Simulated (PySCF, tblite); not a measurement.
# C6H8GeO: geometry, infrared bands and NMR shifts

Aim: predict the infrared bands and NMR shifts of C6H8GeO (`CC(=O)C1=[CH][GeH2][CH]=C1`).

The runs use tblite 0.8.0 and PySCF 2.14.0, with density-fitted response routines of our own; the level of theory stands in each step. All values are computed, except where a source is named. Atoms are numbered from 0 throughout.

### Step 1. The molecule as given

16 atoms, charge 0, multiplicity 1; geometry from: force field or distance geometry start.

Bonds of the start (Å): C0–C1 1.50, C1–O2 1.24, C1–C3 1.48, C3–C4 1.32, C4–Ge5 1.90, Ge5–C6 1.89, C6–C7 1.32, C7–C3 1.49, C0–H8 1.11, C0–H9 1.11, C0–H10 1.11, C4–H11 1.08, Ge5–H12 1.54, Ge5–H13 1.55, C6–H14 1.08, C7–H15 1.09.

### Step 2. Geometry optimisation with GFN2-xTB

The job: settings as JSON, then the geometry in Å.

```
{"job": {"kind": "relax", "xc": "GFN2-xTB", "basis": "xTB"}, "charge": 0, "multiplicity": 1}
C     -2.577800    -0.492200     0.055700
C     -1.572000     0.530800    -0.367600
O     -1.947100     1.582800    -0.916100
C     -0.123700     0.310700    -0.127100
C      0.807200     1.188000    -0.469200
Ge     2.554400     0.599300    -0.030400
C      1.728700    -0.954400     0.668900
C      0.414400    -0.909300     0.538000
H     -3.604500    -0.148200    -0.204400
H     -2.540300    -0.646700     1.158900
H     -2.395300    -1.452100    -0.465900
H      0.594100     2.129700    -0.962500
H      3.413900     0.298400    -1.271100
H      3.213600     1.469000     1.075200
H      2.251200    -1.775600     1.132400
H     -0.224300    -1.721500     0.892100
```

Run with:

```
OMP_NUM_THREADS=1 python probes_run.py task.json out
```

One launch serves the whole session: the jobs run in the order shown.

What it wrote:

```text
step      E/eV     max force
  0    -620.93478    2.381
  1    -621.03403    2.533
  2    -621.10508    0.598
  3    -621.12539    0.497
  4    -621.14771    0.456
  5    -621.17556    0.519
  6    -621.19180    0.307
  7    -621.20153    0.217
  8    -621.20598    0.259
  9    -621.21045    0.237
 10    -621.21434    0.148
 11    -621.21657    0.093
 12    -621.21770    0.090
 13    -621.21842    0.081
 14    -621.21895    0.057
 15    -621.21939    0.048
 16    -621.21987    0.060
 17    -621.22052    0.075
 18    -621.22124    0.073
 19    -621.22181    0.046
 20    -621.22218    0.039
 21    -621.22246    0.048
 22    -621.22277    0.058
 23    -621.22312    0.069
 24    -621.22345    0.055
 25    -621.22369    0.034
 26    -621.22386    0.034
 27    -621.22398    0.032
 28    -621.22408    0.032
 29    -621.22415    0.020
 30    -621.22418    0.012
 31    -621.22420    0.008
```

Step by step:

| step | energy from step 0 (eV) | largest force (eV/Å) |
| --- | --- | --- |
| 0 | 0.0000 | 2.3807 |
| 1 | -0.0992 | 2.5330 |
| 2 | -0.1703 | 0.5977 |
| 3 | -0.1906 | 0.4974 |
| 4 | -0.2129 | 0.4558 |
| 5 | -0.2408 | 0.5189 |
| 6 | -0.2570 | 0.3072 |
| 7 | -0.2668 | 0.2173 |
| 8 | -0.2712 | 0.2593 |
| 9 | -0.2757 | 0.2366 |
| 10 | -0.2796 | 0.1483 |
| 11 | -0.2818 | 0.0926 |
| 12 | -0.2829 | 0.0901 |
| 13 | -0.2836 | 0.0807 |
| 14 | -0.2842 | 0.0573 |
| 15 | -0.2846 | 0.0481 |
| 16 | -0.2851 | 0.0595 |
| 17 | -0.2857 | 0.0752 |
| 18 | -0.2865 | 0.0734 |
| 19 | -0.2870 | 0.0463 |
| 20 | -0.2874 | 0.0391 |
| 21 | -0.2877 | 0.0481 |
| 22 | -0.2880 | 0.0575 |
| 23 | -0.2883 | 0.0687 |
| 24 | -0.2887 | 0.0550 |
| 25 | -0.2889 | 0.0340 |
| 26 | -0.2891 | 0.0338 |
| 27 | -0.2892 | 0.0318 |
| 28 | -0.2893 | 0.0322 |
| 29 | -0.2894 | 0.0202 |
| 30 | -0.2894 | 0.0116 |
| 31 | -0.2894 | 0.0081 |

Close pairs (by a distance rule), those that changed most:

| bond | before (Å) | after (Å) | change (Å) |
| --- | --- | --- | --- |
| Ge5–C6 | 1.893 | 1.950 | +0.057 |
| Ge5–H13 | 1.553 | 1.498 | -0.055 |
| C4–Ge5 | 1.895 | 1.947 | +0.051 |
| Ge5–H12 | 1.539 | 1.498 | -0.041 |
| C1–O2 | 1.244 | 1.211 | -0.033 |
| C0–H8 | 1.114 | 1.087 | -0.027 |
| C0–H9 | 1.115 | 1.088 | -0.026 |
| C3–C4 | 1.324 | 1.348 | +0.024 |

The next job starts from the end point, and lists it.

### Step 3. Vibrational analysis with GFN2-xTB

The job: settings as JSON, then the geometry in Å.

```
{"job": {"kind": "ir", "xc": "GFN2-xTB", "basis": "xTB"}, "charge": 0, "multiplicity": 1}
C     -2.536613    -0.509204     0.070253
C     -1.573857     0.563906    -0.376562
O     -1.956732     1.578337    -0.916199
C     -0.129612     0.322602    -0.126437
C      0.790703     1.234745    -0.499620
Ge     2.564467     0.590926    -0.021196
C      1.696975    -1.001550     0.696487
C      0.376140    -0.891936     0.523911
H     -3.551967    -0.205712    -0.172022
H     -2.452988    -0.661532     1.144613
H     -2.310906    -1.447027    -0.433847
H      0.490758     2.149412    -0.982577
H      3.476600     0.360759    -1.187384
H      3.285719     1.441444     0.979384
H      2.142979    -1.862427     1.165417
H     -0.319265    -1.653799     0.842465
```

What it wrote:

```text
mode    cm-1     km/mol
  1      -9.9      3.33
  2     116.3      0.63
  3     192.1      4.74
  4     195.6      1.18
  5     235.4      0.01
  6     282.3      5.87
  7     394.2      0.22
  8     425.5      6.84
  9     432.0     45.39
 10     469.1      6.98
 11     554.9     45.61
 12     563.0      4.95
 13     570.5     55.64
 14     616.4     22.57
 15     680.4     52.60
 16     710.9     15.69
 17     765.5     43.50
 18     791.8     26.15
 19     817.0    186.94
 20     850.8     30.63
 21     907.2      0.04
 22     985.1     17.98
 23     987.5     13.19
 24    1027.6      1.32
 25    1114.6      2.14
 26    1162.4    125.21
 27    1234.6     93.13
 28    1314.4     21.20
 29    1362.9     29.25
 30    1460.4     11.59
 31    1465.1      9.50
 32    1534.5     32.22
 33    1593.5     38.75
 34    1723.7    264.06
 35    1982.6    246.58
 36    2036.9    442.10
 37    3021.4     11.87
 38    3024.6      6.39
 39    3053.9     16.45
 40    3075.3     18.35
 41    3092.0     35.46
 42    3098.3     16.05
```

The strongest bands and the atoms that carry them (share of the mass-weighted mode):

| cm⁻¹ | km/mol | atoms |
| --- | --- | --- |
| 570 | 55.6 | H12 34 %, H13 33 %, C6 11 % |
| 680 | 52.6 | C6 50 % |
| 817 | 186.9 | H12 46 %, H13 46 % |
| 1162 | 125.2 | C1 32 %, H11 25 %, C4 12 % |
| 1235 | 93.1 | H15 29 %, C3 22 %, C1 21 % |
| 1724 | 264.1 | C1 61 %, O2 37 % |
| 1983 | 246.6 | H12 50 %, H13 49 % |
| 2037 | 442.1 | H13 50 %, H12 49 % |

### Step 4. NMR shieldings: PBE0/pcSseg-1

Settings changed since step 3:

```diff
@@ -1,2 +1,2 @@
-{"job": {"kind": "ir", "xc": "GFN2-xTB", "basis": "xTB"}, "charge": 0, "multiplicity": 1}
+{"job": {"kind": "nmr", "xc": "PBE0", "basis": "pcSseg-1"}, "charge": 0, "multiplicity": 1}
 C     -2.536613    -0.509204     0.070253
```

With the program's defaults for keys left out, this is: GIAO PBE0/pcSseg-1 NMR shielding, non-relativistic, gas phase.

What it wrote:

```text
coarse grid: 63456 points
cycle   1  E = -2384.5704772109  dE =  5.988e-01  |g| = 1.174e+00  |ddm| = 3.982e+00
cycle   2  E = -2384.1524106898  dE =  4.181e-01  |g| = 1.848e+00  |ddm| = 3.444e+00
cycle   3  E = -2384.7173485615  dE = -5.649e-01  |g| = 4.316e-01  |ddm| = 2.948e+00
cycle   4  E = -2384.7507582349  dE = -3.341e-02  |g| = 8.728e-02  |ddm| = 4.509e-01
cycle   5  E = -2384.7518338533  dE = -1.076e-03  |g| = 2.621e-02  |ddm| = 9.836e-02
cycle   6  E = -2384.7519864359  dE = -1.526e-04  |g| = 1.003e-02  |ddm| = 3.034e-02
cycle   7  E = -2384.7520090449  dE = -2.261e-05  |g| = 2.849e-03  |ddm| = 9.326e-03
cycle   8  E = -2384.7520109107  dE = -1.866e-06  |g| = 6.668e-04  |ddm| = 3.705e-03
final grid: 134472 points
cycle   9  E = -2384.7520271404  dE =  2.151e-07  |g| = 1.344e-03  |ddm| = 2.724e-03
cycle  10  E = -2384.7520259488  dE =  1.192e-06  |g| = 2.834e-03  |ddm| = 3.925e-03
cycle  11  E = -2384.7520274890  dE = -1.540e-06  |g| = 1.418e-04  |ddm| = 2.760e-03
cycle  12  E = -2384.7520274929  dE = -3.987e-09  |g| = 1.712e-05  |ddm| = 1.412e-04
cycle  13  E = -2384.7520274930  dE = -5.730e-11  |g| = 1.010e-05  |ddm| = 2.572e-05
converged SCF energy = -2384.7520274930

GIAO shielding tensors (ppm)
atom      isotropic    diamagn.    paramagn.     s11        s22        s33       span
  0 C      155.288     253.571     -98.283    139.358    141.746    184.760     45.403
  1 C       -9.104     244.228    -253.332   -101.644    -25.528     99.860    201.504
  2 O     -324.499     399.742    -724.241   -917.666   -401.400    345.569   1263.235
  3 C       26.247     264.347    -238.100    -83.795     45.961    116.574    200.369
  4 C       34.229     254.820    -220.591    -70.294     -2.923    175.905    246.198
  5 Ge    1480.029    2754.922   -1274.893   1341.510   1484.046   1614.530    273.021
  6 C       48.354     258.563    -210.209    -56.228     36.350    164.942    221.170
  7 C       34.274     253.191    -218.916    -83.324     47.777    138.370    221.694
  8 H       29.385      27.832       1.553     25.873     27.984     34.299      8.426
  9 H       29.213      30.446      -1.232     25.718     29.450     32.473      6.755
 10 H       29.213      30.543      -1.331     25.720     29.444     32.474      6.754
 11 H       23.734      33.163      -9.429     22.055     22.140     27.008      4.953
 12 H       27.055      28.551      -1.496     20.692     21.397     39.076     18.384
 13 H       27.055      28.544      -1.489     20.689     21.398     39.079     18.389
 14 H       25.100      31.147      -6.046     23.789     24.657     26.856      3.067
 15 H       24.113      33.484      -9.371     20.435     22.102     29.803      9.368
```

It took 55 s on 1 thread of Arm Neoverse V1, shared host; peak memory 1 GiB.

The references, computed at this level on geometries of the same kind, shield at (ppm): ¹H TMS 31.72, ¹³C TMS 186.9, ¹⁷O H2O 336.1, ⁷³Ge GeMe4 1331. Their shielding less the atom's gives the shift. The references are single molecules in the gas phase, so shifts against H2O, NH3, PH3, H3PO4 or CFCl3 are not on the usual liquid scales and can be off by tens of ppm. Atoms listed in one row are averaged.

| atoms | environment | σ (ppm) | δ (ppm) |
| --- | --- | --- | --- |
| C1 | ketone carbonyl carbon | -9.1 | 196.0 |
| C3 | α carbon of a C=C–C=O unit | 26.2 | 160.7 |
| C4 | β carbon of a C=C–C=O unit | 34.2 | 152.7 |
| C7 | alkene CH | 34.3 | 152.7 |
| C6 | alkene CH | 48.4 | 138.6 |
| C0 | methyl carbon α to a carbonyl | 155.3 | 31.6 |
| H11 | hydrogen on a β carbon of a C=C–C=O unit | 23.73 | 7.98 |
| H15 | hydrogen on an alkene CH | 24.11 | 7.60 |
| H14 | hydrogen on an alkene CH | 25.10 | 6.62 |
| H12, H13 | hydrogen on a germanium bonded to 2 C, in a 5-membered ring | 27.06 | 4.66 |
| H8, H9, H10 | hydrogen on a methyl carbon α to a carbonyl | 29.27 | 2.45 |
| O2 | ketone oxygen | -324.5 | 660.6 |
| Ge5 | germanium bonded to 2 C, 2 H, in a 5-membered ring | 1480 | -149 |

The run also stored atomic charges by several schemes (e):

| atoms | Mulliken | IAO | Hirshfeld | ESP fit |
| --- | --- | --- | --- | --- |
| C0 | -0.26 | -0.48 | -0.12 | -0.58 |
| C1 | 0.28 | 0.38 | 0.16 | 0.69 |
| O2 | -0.36 | -0.42 | -0.23 | -0.52 |
| C3 | -0.31 | -0.06 | -0.02 | -0.06 |
| C4 | -0.28 | -0.34 | -0.11 | -0.33 |
| Ge5 | 0.62 | 0.63 | 0.34 | 0.48 |
| C6 | -0.37 | -0.39 | -0.14 | -0.40 |
| C7 | -0.02 | -0.15 | -0.05 | -0.11 |

Mayer bond orders: C0–C1 1.05, C1–O2 2.02, C1–C3 0.92, C3–C4 1.72, C4–Ge5 0.88, Ge5–C6 0.89, C6–C7 1.79, C7–C3 1.04.

Ring of atoms C3, C4, Ge5, C6, C7: NICS(0) 0.3, NICS(1) -2.3, NICS(1)zz 0.6 ppm (means of both faces).

The fields below are evaluated on a grid from the run's orbitals.

Frontier orbitals at PBE0/pcSseg-1, with the share of their density that lies nearest to each atom:

| orbital | energy (eV) | lies on |
| --- | --- | --- |
| HOMO | -7.04 | C4, C6 about 27 % each; C3, C7 about 15 % each |
| LUMO | -2.21 | C4 28 %; C1, C3 about 12 % each; C6 10 % |

ELF in a plane through or near 12 of the atoms.

Ten even steps from ' ' (0.00) to '@' (1.00):
```
                                                        
                                                        
                                                        
              ..%%@@%%..                                
              ++@@@@@@++    --**==                      
              ==@@@@@@++  --@@@@@@                      
              ::##@@%%++==**@@@@@@                      
            ..--******##**--%%@@**  --==--..            
          ..::--**%%##**==::**--  ::++++++====::        
        ..::::::--::++..++@@%%==..==--**--%%@@%%..      
        ..--..**====--::++::==######@@++%%@@@@@@==      
        ..--::==**..##++%%**::%%++--##++**@@@@@@::      
          ::::::::**%%++--**::::==##**::    --==        
              ....--**@@@@##  ..##==**%%++              
                  ..++@@@@@@..--%%**%%%%**::            
                    ==@@@@%%  ::######++--              
                    ..##%%--    ----::..                
                                                        
                                                        
                                                        
```
The map spans 12.3 Å across and 9.9 Å up, centred on the molecule. Atoms in the plane (x, y in Å): C0 (2.6, 0.2), C1 (1.5, -0.8), O2 (1.8, -2.0), C3 (0.1, -0.4), C4 (-0.9, -1.3), Ge5 (-2.6, -0.3), C6 (-1.6, 1.4), C7 (-0.3, 1.0), H8 (3.6, -0.3), H11 (-0.7, -2.3), H14 (-1.9, 2.4), H15 (0.5, 1.8).

On the surface of density 0.002 e/bohr³ the electrostatic potential runs from -1.70 V near O2 to 1.17 V near Ge5.

### Step 5. Results

```
                                                              quantity                                        value
                             strongest single infrared mode (GFN2-xTB)                        2037 cm⁻¹, 442 km/mol
                                          zero-point energy (GFN2-xTB)                                71.4 kcal/mol
                                ¹³C shifts against TMS (PBE0/pcSseg-1)  196.0, 160.7, 152.7, 152.7, 138.6, 31.6 ppm
¹H shifts against TMS (PBE0/pcSseg-1, means over atoms taken as alike)             7.98, 7.60, 6.62, 4.66, 2.45 ppm
                                ¹⁷O shifts against H2O (PBE0/pcSseg-1)                                    660.6 ppm
                             ⁷³Ge shifts against GeMe4 (PBE0/pcSseg-1)                                     -149 ppm
                                 surface potential, least and greatest                           -1.70 V and 1.17 V
```

What this shows: Over 31 steps the energy fell by 0.289 eV; of the close pairs, Ge5–C6 changed most, 1.893 to 1.950 Å. The lowest mode is slightly imaginary (10i cm⁻¹), a soft motion within the noise of the Hessian, so the minimum is not strictly shown. The strongest single mode, at 2037 cm⁻¹, moves mainly H13 and H12. Unscaled tight-binding wavenumbers are off by several per cent, some by more. Its intensities can rank the bands wrongly. The most deshielded carbon is C1 (ketone carbonyl carbon), at 196.0 ppm: low-lying n→π* states of the double bond to the heteroatom give a large paramagnetic term (-253 ppm). The most deshielded hydrogen is H11 (hydrogen on a β carbon of a C=C–C=O unit), at 7.98 ppm: olefinic region. At PBE0/pcSseg-1: The widest tensor belongs to O2: span 1263 ppm, with a paramagnetic part of -724 ppm. By nearest atom (PBE0/pcSseg-1), the HOMO sits on C4, C6 about 27 % each; C3, C7 about 15 % each and the LUMO on C4 28 %; C1, C3 about 12 % each. Spin-orbit coupling is left out, which matters for shieldings and couplings at and beside the heavy atoms.
